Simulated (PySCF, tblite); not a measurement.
# B26P26H22: electronic excitations, NMR shifts

What do calculations give for the electronic excitations, NMR shifts of B26P26H22?

Programs: tblite 0.8.0 and PySCF 2.14.0, with routines of our own; each step states its level. All values are computed. Atoms count from 0.

### 1 The system as given

74 atoms, charge 0, multiplicity 1; geometry from: force field, distance geometry or constructed start.

### 2 Relaxing the molecule with GFN2-xTB

The job: settings as JSON, then the geometry in Å.

```
{"job": {"kind": "relax", "xc": "GFN2-xTB", "basis": "xTB"}, "charge": 0, "multiplicity": 1}
B      5.056900     0.261000    -0.680700
P      4.637900     2.065600    -0.783500
B      5.048500     0.429100     2.539500
P      4.569800     2.220800     2.434800
B      4.235400     2.801600    -2.430700
P      2.938700     4.119200    -2.534200
B      4.140600     2.943500     0.780100
P      2.804800     4.215900     0.687400
B      2.057400     4.603100    -0.972000
P      0.244900     4.984100    -1.067500
B      1.895700     4.666600     2.243900
P      0.076300     4.982900     2.148500
B     -0.597100     4.927400    -2.721600
P     -2.329000     4.301200    -2.826800
B     -0.762200     4.902800     0.491100
P     -2.476900     4.213800     0.399700
B     -0.924900     4.864900     3.709400
P     -2.616700     4.116300     3.610000
B     -3.143900     3.700700    -1.261600
P     -4.241300     2.217300    -1.358900
B     -3.268100     3.586400     1.955000
P     -4.315600     2.064500     1.855700
B     -4.539700     1.432400    -3.012500
P     -4.706500    -0.416100    -3.118100
B     -4.585800     1.267200     0.199300
P     -4.688000    -0.580300     0.103400
B     -4.623200     1.102300     3.415300
P     -4.656400    -0.745700     3.319700
B     -4.493700    -1.401200    -1.558600
P     -3.607000    -3.021200    -1.650700
B     -4.436300    -1.560900     1.659800
P     -3.500200    -3.148600     1.563600
B     -3.017900    -3.622900    -3.313500
P     -1.410400    -4.538400    -3.405400
B     -2.885500    -3.728800    -0.097400
P     -1.251200    -4.586500    -0.194500
B     -2.753700    -3.833500     3.119400
P     -1.088300    -4.632200     3.023400
B     -0.425300    -4.766000    -1.849200
P      1.410900    -4.631300    -1.945400
B     -0.258500    -4.781900     1.372200
P      1.584100    -4.594300     1.274600
B      2.214200    -4.348300    -3.607700
P      3.713200    -3.274800    -3.703400
B      2.357700    -4.274400    -0.384200
P      3.822800    -3.148300    -0.487500
B      2.513300    -4.197500     2.830400
P      3.934200    -3.019000     2.735800
B      4.329100    -2.472400    -2.141400
P      4.984100    -0.745600    -2.237100
B      4.412700    -2.334800     1.079000
P      5.015000    -0.578100     0.978100
H      5.356500    -0.050800     3.557600
H      4.533500     3.006500     3.592100
H      4.791900     2.440300    -3.397100
H      2.637000     4.739500    -3.750400
H      2.473200     4.745400     3.263100
H     -0.030500     5.287100    -3.691800
H     -3.018700     4.282500    -4.039500
H     -0.498700     5.249400     4.726500
H     -3.396400     3.964900     4.766600
H     -4.625200     2.084200    -3.985500
H     -4.971300    -1.043500    -4.335200
H     -4.794500     1.652500     4.436100
H     -4.833600    -1.513900     4.474600
H     -3.654200    -3.424600    -4.274800
H     -0.948900    -5.044300    -4.629700
H     -3.320400    -3.760400     4.148400
H     -0.469800    -5.129200     4.175100
H      1.763500    -4.844900    -4.562700
H      4.366100    -3.072900    -4.917700
H      2.202700    -4.687700     3.852600
H      4.641500    -2.661200     3.891800
H      5.415500    -0.206800    -3.456900
```

On the command line:

```
$ OMP_NUM_THREADS=8 python large_run.py task.json out
```

This one command runs all jobs of the session in turn.

The program printed:

```text
step      E/eV     max force
  0   -2955.80887    1.332
  1   -2956.20361    0.708
  2   -2956.59076    0.796
  3   -2956.79374    0.814
  4   -2957.35291    0.740
  5   -2957.52622    0.683
  6   -2957.83158    0.535
  7   -2957.92586    0.488
  8   -2958.06697    0.409
  9   -2958.17719    0.530
 10   -2958.40670    0.636
 11   -2958.60099    0.576
 12   -2958.74825    0.498
 13   -2958.82116    0.498
 14   -2958.87180    0.395
 15   -2958.92814    0.335
 16   -2958.97187    0.355
 17   -2959.00238    0.204
 18   -2959.02033    0.196
 19   -2959.03728    0.156
 20   -2959.05690    0.171
 21   -2959.07879    0.185
 22   -2959.09548    0.190
 23   -2959.11015    0.173
 24   -2959.12767    0.196
 25   -2959.15043    0.204
 26   -2959.17618    0.229
 27   -2959.19971    0.235
 28   -2959.21891    0.206
 29   -2959.23492    0.181
 30   -2959.25007    0.185
 31   -2959.26599    0.204
 32   -2959.28261    0.206
 33   -2959.29987    0.205
 34   -2959.31831    0.183
 35   -2959.33785    0.181
 36   -2959.35603    0.200
 37   -2959.36962    0.168
 38   -2959.37862    0.131
 39   -2959.38566    0.129
 40   -2959.39277    0.131
 41   -2959.40017    0.137
 42   -2959.40679    0.113
 43   -2959.41198    0.092
 44   -2959.41639    0.102
 45   -2959.42068    0.106
 46   -2959.42446    0.082
 47   -2959.42726    0.067
 48   -2959.42927    0.058
 49   -2959.43099    0.056
 50   -2959.43277    0.072
 51   -2959.43453    0.060
 52   -2959.43606    0.050
 53   -2959.43738    0.052
 54   -2959.43853    0.050
 55   -2959.43954    0.045
 56   -2959.44048    0.044
 57   -2959.44139    0.042
 58   -2959.44229    0.045
 59   -2959.44318    0.041
 60   -2959.44404    0.034
 61   -2959.44480    0.040
 62   -2959.44541    0.037
 63   -2959.44587    0.034
 64   -2959.44628    0.029
 65   -2959.44670    0.029
 66   -2959.44717    0.031
 67   -2959.44765    0.034
 68   -2959.44807    0.027
 69   -2959.44843    0.030
 70   -2959.44874    0.027
 71   -2959.44904    0.021
 72   -2959.44932    0.020
```

Step by step:

| step | energy from step 0 (eV) | largest force (eV/Å) |
| --- | --- | --- |
| 0 | 0.0000 | 1.3325 |
| 1 | -0.3947 | 0.7083 |
| 2 | -0.7819 | 0.7962 |
| 3 | -0.9849 | 0.8133 |
| 4 | -1.5440 | 0.7399 |
| 5 | -1.7174 | 0.6826 |
| 6 | -2.0227 | 0.5354 |
| 7 | -2.1170 | 0.4883 |
| 8 | -2.2581 | 0.4086 |
| 13 | -3.0123 | 0.4978 |
| 18 | -3.2115 | 0.1960 |
| 24 | -3.3188 | 0.1959 |
| 29 | -3.4261 | 0.1808 |
| 35 | -3.5290 | 0.1818 |
| 40 | -3.5839 | 0.1312 |
| 46 | -3.6156 | 0.0823 |
| 51 | -3.6257 | 0.0600 |
| 57 | -3.6325 | 0.0420 |
| 62 | -3.6365 | 0.0374 |
| 68 | -3.6392 | 0.0270 |
| 69 | -3.6396 | 0.0294 |
| 70 | -3.6399 | 0.0271 |
| 71 | -3.6402 | 0.0212 |
| 72 | -3.6405 | 0.0193 |

Close pairs (by a distance rule), those that changed most:

| bond | before (Å) | after (Å) | change (Å) |
| --- | --- | --- | --- |
| P39–B42 | 1.868 | 1.834 | -0.033 |
| P29–B32 | 1.864 | 1.833 | -0.031 |
| P21–B26 | 1.858 | 1.833 | -0.025 |
| B2–P51 | 1.858 | 1.834 | -0.024 |
| B22–P23 | 1.859 | 1.835 | -0.024 |
| P9–B12 | 1.857 | 1.834 | -0.023 |
| P31–B36 | 1.857 | 1.833 | -0.023 |
| P7–B10 | 1.858 | 1.835 | -0.023 |

The final coordinates are the input of the step that follows.

### 3 Electronic excitations: TDDFT PBE/6-31G*

The job: settings as JSON, then the geometry in Å.

```
{"job": {"kind": "uv", "basis": "6-31G*", "grid": 1, "kgrid": 0, "vcut": null, "nstates": 6, "ntriplets": 2, "tda": false, "delta": ["ip_vertical"], "pop": true, "xc": "PBE"}, "charge": 0, "multiplicity": 1}
B      4.983377     0.211917    -0.665038
P      4.681100     2.039726    -0.823276
B      4.786925     0.460791     2.469010
P      4.872176     2.287380     2.315086
B      3.968995     2.651371    -2.398458
P      3.114248     4.275118    -2.448135
B      4.105037     2.886546     0.731579
P      2.859385     4.268407     0.682099
B      2.023302     4.511424    -0.959016
P      0.251740     5.055029    -1.085519
B      1.841317     4.496079     2.191839
P      0.082269     4.992806     2.117041
B     -0.591315     4.680799    -2.670218
P     -2.416887     4.518925    -2.743247
B     -0.749216     4.812618     0.463095
P     -2.537464     4.314345     0.372295
B     -0.901080     4.585534     3.612664
P     -2.717258     4.365101     3.494724
B     -3.095613     3.629453    -1.258628
P     -4.336191     2.253011    -1.372344
B     -3.216710     3.530091     1.912789
P     -4.399730     2.101432     1.843733
B     -4.352865     1.326197    -2.954801
P     -4.963185    -0.403360    -3.021272
B     -4.517482     1.254137     0.189483
P     -4.794570    -0.582336     0.096253
B     -4.388919     1.019664     3.324032
P     -4.923010    -0.731535     3.214104
B     -4.418701    -1.380407    -1.536477
P     -3.684133    -3.080832    -1.648548
B     -4.371328    -1.531968     1.633572
P     -3.567623    -3.203313     1.564997
B     -2.855628    -3.486128    -3.232223
P     -1.537718    -4.761453    -3.297544
B     -2.849637    -3.662805    -0.089308
P     -1.296726    -4.682076    -0.184580
B     -2.585301    -3.654721     3.045614
P     -1.211136    -4.865174     2.931135
B     -0.417420    -4.664546    -1.818161
P      1.436838    -4.680608    -1.939620
B     -0.252995    -4.693459     1.350451
P      1.602650    -4.669746     1.278101
B      2.101580    -4.007241    -3.511239
P      3.795877    -3.314277    -3.595314
B      2.322699    -4.199397    -0.373912
P      3.930747    -3.264193    -0.454974
B      2.413153    -3.961342     2.762024
P      4.098587    -3.239234     2.669015
B      4.275022    -2.401289    -2.057826
P      5.368702    -0.890629    -2.116654
B      4.365073    -2.312946     1.084265
P      5.091323    -0.603448     1.006799
H      4.654420    -0.016501     3.531712
H      4.160757     2.809488     3.376830
H      4.156912     2.072343    -3.400082
H      2.322324     4.269213    -3.579275
H      2.312541     4.292746     3.247169
H      0.019294     4.641660    -3.669904
H     -2.701313     3.784515    -3.877562
H     -0.376338     4.549178     4.658958
H     -3.105849     3.588010     4.567464
H     -4.069581     1.865215    -3.956889
H     -4.419401    -0.969831    -4.157658
H     -4.121382     1.464622     4.375070
H     -4.343381    -1.390081     4.279454
H     -3.229639    -3.007526    -4.234742
H     -0.800458    -4.503877    -4.435799
H     -2.884486    -3.237402     4.099749
H     -0.374653    -4.619942     4.001821
H      1.481275    -4.103042    -4.500967
H      3.848656    -2.447716    -4.672252
H      1.892924    -4.040351     3.809829
H      4.209075    -2.358401     3.725840
H      4.960144    -0.222400    -3.259923
```

Method: TDDFT PBE/6-31G*, vertical, gas phase, core orbitals frozen in the response.

The program printed:

```text
start: PBE on a coarse grid of 78704 points
cycle   1  E = -9529.9481020119  dE =  8.882e+00  |g| = 1.019e+00  |ddm| = 1.051e+01
cycle   2  E = -9528.9022320554  dE =  1.046e+00  |g| = 2.019e+00  |ddm| = 5.640e+00
cycle   3  E = -9530.2791412024  dE = -1.377e+00  |g| = 3.758e-01  |ddm| = 4.952e+00
cycle   4  E = -9530.3159002612  dE = -3.676e-02  |g| = 1.759e-01  |ddm| = 1.055e+00
cycle   5  E = -9530.3249699581  dE = -9.070e-03  |g| = 8.308e-02  |ddm| = 4.063e-01
cycle   6  E = -9530.3275315348  dE = -2.562e-03  |g| = 1.902e-02  |ddm| = 1.852e-01
cycle   7  E = -9530.3276252860  dE = -9.375e-05  |g| = 1.161e-02  |ddm| = 5.256e-02
cycle   8  E = -9530.3276684720  dE = -4.319e-05  |g| = 2.046e-03  |ddm| = 2.381e-02
final grid: 320123 points
cycle   9  E = -9529.5328993762  dE = -1.219e-04  |g| = 3.106e-02  |ddm| = 1.236e-01
cycle  10  E = -9529.5319763513  dE =  9.230e-04  |g| = 5.975e-02  |ddm| = 1.236e-01
cycle  11  E = -9529.5331569958  dE = -1.181e-03  |g| = 1.479e-02  |ddm| = 1.203e-01
cycle  12  E = -9529.5332218177  dE = -6.482e-05  |g| = 3.126e-03  |ddm| = 3.567e-02
cycle  13  E = -9529.5332280610  dE = -6.243e-06  |g| = 9.272e-04  |ddm| = 7.084e-03
cycle  14  E = -9529.5332336776  dE = -5.617e-06  |g| = 4.248e-04  |ddm| = 2.052e-03
cycle  15  E = -9529.5332346367  dE = -9.591e-07  |g| = 1.195e-04  |ddm| = 8.982e-04
cycle  16  E = -9529.5332329831  dE =  1.654e-06  |g| = 4.665e-05  |ddm| = 2.603e-04
converged SCF energy = -9529.5332329831
Vertical ionisation energy (delta-SCF) = 6.5058 eV   <S^2> = 0.753

Static polarisability (au): isotropic 1144.558, principal 1062.354 1172.088 1199.232

Singlet excitations
state   eV       nm        f      main configurations
  1   2.1438    578.3   0.00496   H->L 0.60, H->L+1 0.37
  2   2.1455    577.9   0.00979   H->L+1 0.59, H->L 0.38
  3   2.1986    563.9   0.00509   H->L+2 0.89
  4   2.2270    556.7   0.00046   H->L+3 0.83, H-1->L 0.15
  5   2.2592    548.8   0.00010   H-1->L 0.74, H->L+3 0.13
  6   2.2804    543.7   0.00804   H-1->L+1 0.66, H->L+4 0.08, H-1->L 0.08

Triplet excitations (Tamm-Dancoff, eV): 2.0648 2.0797
```

It took 95 s on 8 threads of Arm Neoverse V1, shared host; peak memory 5.2 GiB.

The orbitals next to the gap, with their largest atomic shares:

| orbital | eV | atoms |
| --- | --- | --- |
| HOMO−4 | -5.87 | P49 11 %, P11 8 %, P29 7 % |
| HOMO−3 | -5.58 | P35 12 %, P25 9 %, P45 8 % |
| HOMO−2 | -5.56 | P7 11 %, P1 11 %, P15 10 % |
| HOMO−1 | -5.50 | P49 10 %, P5 8 %, P3 8 % |
| HOMO | -5.37 | P29 8 %, P23 7 %, P37 7 % |
| LUMO | -3.27 | B24 10 %, B34 9 %, B32 9 % |
| LUMO+1 | -3.26 | B30 8 %, B40 7 %, B28 6 % |
| LUMO+2 | -3.20 | B10 14 %, B6 12 %, B20 7 % |
| LUMO+3 | -3.16 | B14 16 %, B0 10 %, B2 5 % |

With each of the 6 states as a Gaussian band of 0.4 eV half-width at 1/e, the curve within the window shown has maxima at 565 nm (ε 1,100) L/(mol cm). Beyond the last state computed it falls off for lack of states. The curve at chosen wavelengths:

(nm, ε (L/mol/cm)): (480, 462), (493, 615), (506, 766), (519, 903), (532, 1012), (544, 1082), (557, 1121), (570, 1125), (583, 1096), (596, 1041), (609, 968), (622, 883), (635, 792), (647, 707), (660, 618), (673, 534), (686, 457), (699, 388), (712, 327), (725, 275), (738, 229), (750, 193), (763, 160), (776, 132), (789, 109), (802, 90)

Ground-state properties from the same run:

| property | computed |
| --- | --- |
| dipole moment (D) | 0.56 |
| polarisability (Å³) | 169.61 |
| HOMO–LUMO gap (eV) | 2.10 |
| −ε(HOMO) (eV) | 5.37 |

(Part 1 of 2 ends here.)
